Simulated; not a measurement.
# O2Ti (titanium dioxide) at RPA/def2-SV(P)

Aim: the energy change on altering one bond length of O2Ti (titanium dioxide) at RPA/def2-SV(P), from 2 runs. 

Program for the calculation: unnamed code.

**1. Starting point**

The species is O2Ti (3 atoms), typed as a singlet with charge 0. As SMILES, `[O]=[Ti]=[O]`. Geometry: relaxed at PBE0-D4/def2-TZVP.

Bond lengths: O1–Ti2 1.628 Å, Ti2–O3 1.628 Å. Angles: O1–Ti2–O3 111.8°.

**2. The energy at RPA/def2-SV(P)**

The input, molecule.yaml:

```yaml
crystal:
  periodic: [false, false, false]
  atoms:
    - {symbol: O, position_ang: [0.921000, 0.928800, 0.444600]}
    - {symbol: Ti, position_ang: [0.135000, -0.492000, 0.331600]}
    - {symbol: O, position_ang: [-1.056100, -0.436800, -0.776200]}
basis:
  gaussian: {orbitals: def2-SV_P_.json}
total_charge: 0
magnetization: {spin_polarized: true, initial_magnetization: 0}
hamiltonian: {xc: hf}
correlation: {method: rpa, electrons: all}
accuracy: high
```

The basis set def2-SV(P) is read from a file made from the Basis Set Exchange's data (not shown).

The run is started by

```sh
$ dft run molecule.yaml --threads 1 --pin off --max-ram 2610MiB --events-out events.jsonl --progress --plain --runs-dir runs
```

What it wrote:

```text
Warning: RAYON_NUM_THREADS=1 ignored (pool sized by the plan → 1); use --threads N
Functional definition: HF
  name "HF"
  exchange = exact_x
  correlation = 0
1207 factors; integrals over basis functions are off by at most 4.3e-9 eV
mean field evaluation 1: about -27135.4487 eV, gradient 6.0e1 eV
mean field evaluation 2: about -27135.5139 eV, gradient 6.0e1 eV
mean field evaluation 4: about -27151.6578 eV, gradient 1.6e1 eV
mean field evaluation 8: about -27152.5912 eV, gradient 4.6e-1 eV
mean field evaluation 16: about -27152.5938 eV, gradient 8.2e-7 eV
mean field evaluation 32: about -27152.2104 eV, gradient 3.6e-1 eV
mean field evaluation 64: about -27152.0085 eV, gradient 1.8e-8 eV
mean field evaluation 96: about -27149.6737 eV, gradient 8.1e-1 eV
mean field evaluation 128: about -27151.8807 eV, gradient 3.7e0 eV
mean field evaluation 160: about -27152.5425 eV, gradient 3.2e-1 eV
mean field evaluation 192: about -27152.3932 eV, gradient 2.8e0 eV
mean field evaluation 224: about -27152.5471 eV, gradient 5.6e-1 eV
mean field evaluation 256: about -27139.3934 eV, gradient 2.5e1 eV
mean field evaluation 288: about -27152.5495 eV, gradient 5.5e-1 eV
mean field evaluation 320: about -27147.2265 eV, gradient 1.2e1 eV
mean field evaluation 352: about -27152.5574 eV, gradient 2.4e-1 eV
mean field evaluation 384: about -27144.7368 eV, gradient 2.2e1 eV
mean field evaluation 416: about -27148.0652 eV, gradient 3.0e0 eV
mean field evaluation 448: about -27152.4419 eV, gradient 1.3e0 eV
mean field -27152.60489927 eV, -997.8398253514 hartree, gradient 1.9e-8 eV, S^2 1.016831; 17 other end points of the search recorded, 0 dependent functions left out
reference -27152.60489927 eV, -997.8398253514 hartree; 19, 19 occupied and 33, 33 virtual orbitals, 1207 factors
Total energy: -27168.78653346 eV, -998.4344894398 hartree
```

Wall time 11 s (1 thread of Arm Neoverse V2, shared host); peak memory 0.21 GiB.

**3. The distorted shape**

Edit molecule.yaml of step 2 so:

```diff
@@ -3,3 +3,3 @@
   atoms:
-    - {symbol: O, position_ang: [0.921000, 0.928800, 0.444600]}
+    - {symbol: O, position_ang: [2.099990, 3.059983, 0.614099]}
     - {symbol: Ti, position_ang: [0.135000, -0.492000, 0.331600]}
```

The basis set def2-SV(P) is read from a file made from the Basis Set Exchange's data (not shown).

The run is started by

```sh
$ dft run molecule.yaml --threads 1 --pin off --max-ram 2610MiB --events-out events.jsonl --progress --plain --runs-dir runs
```

What it wrote (excerpt; [...] marks lines left out):

```text
Warning: RAYON_NUM_THREADS=1 ignored (pool sized by the plan → 1); use --threads N
[... 2 set-up lines as earlier in the session ...]
[...]
1111 factors; integrals over basis functions are off by at most 4.3e-9 eV
[...]
mean field -27151.56807139 eV, -997.8017226297 hartree, gradient 2.4e-8 eV, S^2 2.105591; 25 other end points of the search recorded, 0 dependent functions left out
reference -27151.56807139 eV, -997.8017226297 hartree; 19, 19 occupied and 33, 33 virtual orbitals, 1111 factors
Total energy: -27166.40326126 eV, -998.3469058018 hartree
```

Run time: 24 s. Hardware: 1 thread of Arm Neoverse V2, shared host; peak memory 0.21 GiB.

**4. What came out**

At RPA/def2-SV(P):

```
                                                          quantity          value
                                         first shape: total energy  -998.43449 Eh
                               first shape: RPA correlation energy     -594.7 mEh
                                                 first shape: ⟨S²⟩          1.017
                                     distorted shape: total energy  -998.34691 Eh
                           distorted shape: RPA correlation energy     -545.2 mEh
                                             distorted shape: ⟨S²⟩          2.106
energy change with the O1–Ti2 bond stretched from 1.628 to 4.069 Å       2.383 eV
```

In words: With the O1–Ti2 bond stretched from 1.628 to 4.069 Å the energy rises by 2.38 eV (55 kcal/mol). The first shape isn't relaxed at this level, so the change isn't measured from a minimum. ⟨S²⟩ (first shape) is 1.02 where a pure singlet has 0.00: the reference is spin-contaminated. ⟨S²⟩ (distorted shape) is 2.11 where a pure singlet has 0.00: the reference is spin-contaminated.
